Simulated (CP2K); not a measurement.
**C2H5AlN2 (SMILES C#[C][Al]([NH2])[NH2]): AM1**

What is the energy change on altering one bond length of C2H5AlN2 at AM1? 

Program for the calculation: CP2K 2026.2.

6 further runs of the same task are left out: 5 that didn't finish, 1 set aside as unsound or not needed. Runs told in other sessions of the task aren't counted.

## Step 1: The structure to begin with

The species is C2H5AlN2 (10 atoms), meant as a singlet with charge 0. As SMILES, `C#[C][Al]([NH2])[NH2]`. The coordinates come from a PBE0-D4/def2-TZVP relaxation.

Bond lengths: C1–C2 1.210 Å, C2–Al3 1.908 Å, Al3–N4 1.763 Å, Al3–N5 1.763 Å, C1–H6 1.067 Å, N4–H7 1.006 Å, N4–H8 1.006 Å, N5–H9 1.006 Å, N5–H10 1.006 Å. Some angles: C1–C2–Al3 180.0°, C2–Al3–N4 118.9°, C2–Al3–N5 118.9°, N4–Al3–N5 122.2°, C2–C1–H6 180.0°, Al3–N4–H7 126.4°, Al3–N4–H8 123.3°, Al3–N5–H9 123.3°, Al3–N5–H10 126.4°, H7–N4–H8 110.4°.

## Step 2: A single-point energy at AM1

gas.inp

```
&GLOBAL
  PROJECT_NAME gas
  RUN_TYPE ENERGY
  PRINT_LEVEL MEDIUM
&END GLOBAL

&FORCE_EVAL
  METHOD QUICKSTEP
  &DFT
    ! Quickstep
    &QS
      METHOD AM1
      EPS_DEFAULT 1.0E-10
      &SE
        &COULOMB
          CUTOFF [angstrom] 50
          RC_RANGE [angstrom] 0
        &END COULOMB
        &EXCHANGE
          CUTOFF [angstrom] 50
          RC_RANGE [angstrom] 0
        &END EXCHANGE
      &END SE
    &END QS
    ! no periodic images
    &POISSON
      PERIODIC NONE
      POISSON_SOLVER ANALYTIC
    &END POISSON
    &SCF
      SCF_GUESS ATOMIC
      EPS_SCF 1.0E-06
      MAX_SCF 80
      ADDED_MOS 2
      &DIAGONALIZATION
        ALGORITHM STANDARD
      &END DIAGONALIZATION
      &MIXING
        METHOD DIRECT_P_MIXING
        ALPHA 0.4
      &END MIXING
    &END SCF
    &PRINT
      &MOMENTS
        PERIODIC F
        REFERENCE COM
        MAX_MOMENT 1
      &END MOMENTS
      &MO ON
        ENERGIES T
        OCCUPATION_NUMBERS T
        NDIGITS 6
        &EACH
          QS_SCF 0
        &END EACH
        ADD_LAST NUMERIC
      &END MO
      &HIRSHFELD OFF
      &END HIRSHFELD
    &END PRINT
  &END DFT
  ! atoms, cell and kinds
  &SUBSYS
    &CELL
      ABC 13.9 12.3 10
      PERIODIC NONE
    &END CELL
    &COORD
      SCALED T
      C    0.35270504   0.62399593   0.56641500
      C    0.42624460   0.58110976   0.52886500
      Al   0.54218705   0.51350000   0.46966500
      N    0.54088489   0.37341057   0.43238500
      N    0.64698561   0.59324797   0.45409500
      H    0.28788489   0.66179268   0.59950500
      H    0.59698561   0.32871951   0.40049500
      H    0.48171942   0.32673577   0.44071500
      H    0.64897122   0.67326423   0.47495500
      H    0.71211511   0.56727236   0.42405500
    &END COORD
  &END SUBSYS
&END FORCE_EVAL
```

The run is started by

```console
OMP_NUM_THREADS=1 cp2k.psmp -i gas.inp > gas.out 2>&1
```

The log of the run, shortened:

```text
CP2K| version string:                                       CP2K version 2026.2
[...]
 GLOBAL| Method name                                                        CP2K
[...]
 GLOBAL| Run type                                                         ENERGY
[...]
                             - Atoms:                                         10
[...]
                             - Spherical basis functions:                     25
[...]
 Number of electrons:                                                         26
[...]
     1 P_Mix/Diag. 0.40E+00    0.0     0.83324393       -21.5768228590 -2.16E+01
[...]
    15 DIIS/Diag.  0.40E-06    0.0     0.00000080       -28.9960164482 -1.12E-11
  *** SCF run converged in    15 steps ***
  Core-core repulsion energy [eV]:                           1482.52999476672971
  Core Hamiltonian energy [eV]:                             -1269.36487223725931
  Two-electron integral energy [eV]:                        -2004.37371282287222
  Electronic energy [eV]:                                   -2271.55172864869564
  Total energy [eV]:                                         -789.02173388196582
  Atomic reference energy [eV]:                               789.21508742755032
  Heat of formation [kcal/mol]:                                 4.45883903969173
[...]
 SE_DIPOLE| Moment [Debye]         -1.29374991       0.66757690       0.47586173
 SE_DIPOLE| Derivative [a.u.]       0.00000000       0.00000000       0.00000000
 ENERGY| Total FORCE_EVAL ( QS ) energy [hartree]            -28.996016448162351
[...]
```

Wall time 0.22 s (1 thread of Arm Neoverse V2, shared host).

## Step 3: The distorted shape, same level

job.inp

```
&GLOBAL
 PROJECT job
 RUN_TYPE ENERGY
 PRINT_LEVEL MEDIUM
&END GLOBAL
&FORCE_EVAL
 METHOD QS
 &DFT
  CHARGE 0
  MULTIPLICITY 1
  &QS
   METHOD AM1
   EPS_DEFAULT 1.0E-10
   &SE
    &COULOMB
     CUTOFF [angstrom] 50
     RC_RANGE [angstrom] 0
    &END COULOMB
    &EXCHANGE
     CUTOFF [angstrom] 50
     RC_RANGE [angstrom] 0
    &END EXCHANGE
   &END SE
  &END QS
  &POISSON
   PERIODIC NONE
   POISSON_SOLVER ANALYTIC
  &END POISSON
  &SCF
   SCF_GUESS ATOMIC
   EPS_SCF 1.0E-06
   MAX_SCF 80
   ADDED_MOS 2
   &DIAGONALIZATION
    ALGORITHM STANDARD
   &END DIAGONALIZATION
   &MIXING
    METHOD DIRECT_P_MIXING
    ALPHA 0.4
   &END MIXING
  &END SCF
  &PRINT
   &MOMENTS
    PERIODIC F
    REFERENCE COM
    MAX_MOMENT 1
   &END MOMENTS
   &MO ON
    ENERGIES T
    OCCUPATION_NUMBERS T
    NDIGITS 6
    &EACH
     QS_SCF 0
    &END EACH
    ADD_LAST NUMERIC
   &END MO
   &HIRSHFELD OFF
   &END HIRSHFELD
  &END PRINT
 &END DFT
 &SUBSYS
  &CELL
   ABC [angstrom] 13.9 12.9 10.4
   PERIODIC NONE
  &END CELL
  &COORD
   SCALED T
   C    0.35270504   0.64285016   0.58225846
   C    0.42624460   0.60195868   0.54615269
   Al   0.54218705   0.53749357   0.48922962
   N    0.54088489   0.40391992   0.45338346
   N    0.64698561   0.61353233   0.47425846
   H    0.28788489   0.67888891   0.61407577
   H    0.66430583   0.31017310   0.38592423
   H    0.48171942   0.35941605   0.46139308
   H    0.64897122   0.68982690   0.49431615
   H    0.71211511   0.58876488   0.44537385
  &END COORD
 &END SUBSYS
&END FORCE_EVAL
```

The run is started by

```console
OMP_NUM_THREADS=1 cp2k.psmp -i job.inp -o job.out
```

The log of the run, shortened:

```text
CP2K| version string:                                       CP2K version 2026.2
[...]
 GLOBAL| Method name                                                        CP2K
[...]
 GLOBAL| Run type                                                         ENERGY
[...]
                             - Atoms:                                         10
[...]
                             - Spherical basis functions:                     25
[...]
 Number of electrons:                                                         26
[...]
     1 P_Mix/Diag. 0.40E+00    0.0     0.91156057       -21.7912682505 -2.18E+01
[...]
    17 DIIS/Diag.  0.21E-06    0.0     0.00000068       -28.7470319805 -3.32E-12
  *** SCF run converged in    17 steps ***
  Core-core repulsion energy [eV]:                           1442.35898553663401
  Core Hamiltonian energy [eV]:                             -1259.66594575126464
  Two-electron integral energy [eV]:                        -1929.87912348800614
  Electronic energy [eV]:                                   -2224.60550749526783
  Total energy [eV]:                                         -782.24652195863371
  Atomic reference energy [eV]:                               789.21508742755032
  Heat of formation [kcal/mol]:                               160.69895004781884
[...]
 SE_DIPOLE| Moment [Debye]         -2.40415599       1.86266396       1.02037709
 SE_DIPOLE| Derivative [a.u.]       0.00000000       0.00000000       0.00000000
 ENERGY| Total FORCE_EVAL ( QS ) energy [hartree]            -28.747031980520156
[...]
```

Wall time 0.24 s (1 thread of Arm Neoverse V2, shared host).

## Step 4: Summary of results

Level: AM1.

| quantity | value |
| --- | --- |
| first shape: total energy | -28.99602 Eh |
| first shape: dipole moment | 1.53 D |
| first shape: HOMO energy | -9.34 eV |
| first shape: LUMO energy | 0.68 eV |
| first shape: HOMO–LUMO gap | 10.01 eV |
| first shape: heat of formation | 4.5 kcal/mol |
| distorted shape: total energy | -28.74703 Eh |
| distorted shape: dipole moment | 3.21 D |
| distorted shape: HOMO energy | -8.84 eV |
| distorted shape: LUMO energy | -2.03 eV |
| distorted shape: HOMO–LUMO gap | 6.81 eV |
| distorted shape: heat of formation | 160.7 kcal/mol |
| energy change with the N4–H7 bond stretched from 1.006 to 2.213 Å | 6.775 eV |

**Reading.** With the N4–H7 bond stretched from 1.006 to 2.213 Å the energy rises by 6.78 eV (654 kJ/mol). The first shape isn't relaxed at this level, so the change isn't measured from a minimum. A restricted reference can't describe the breaking bond well at this length.
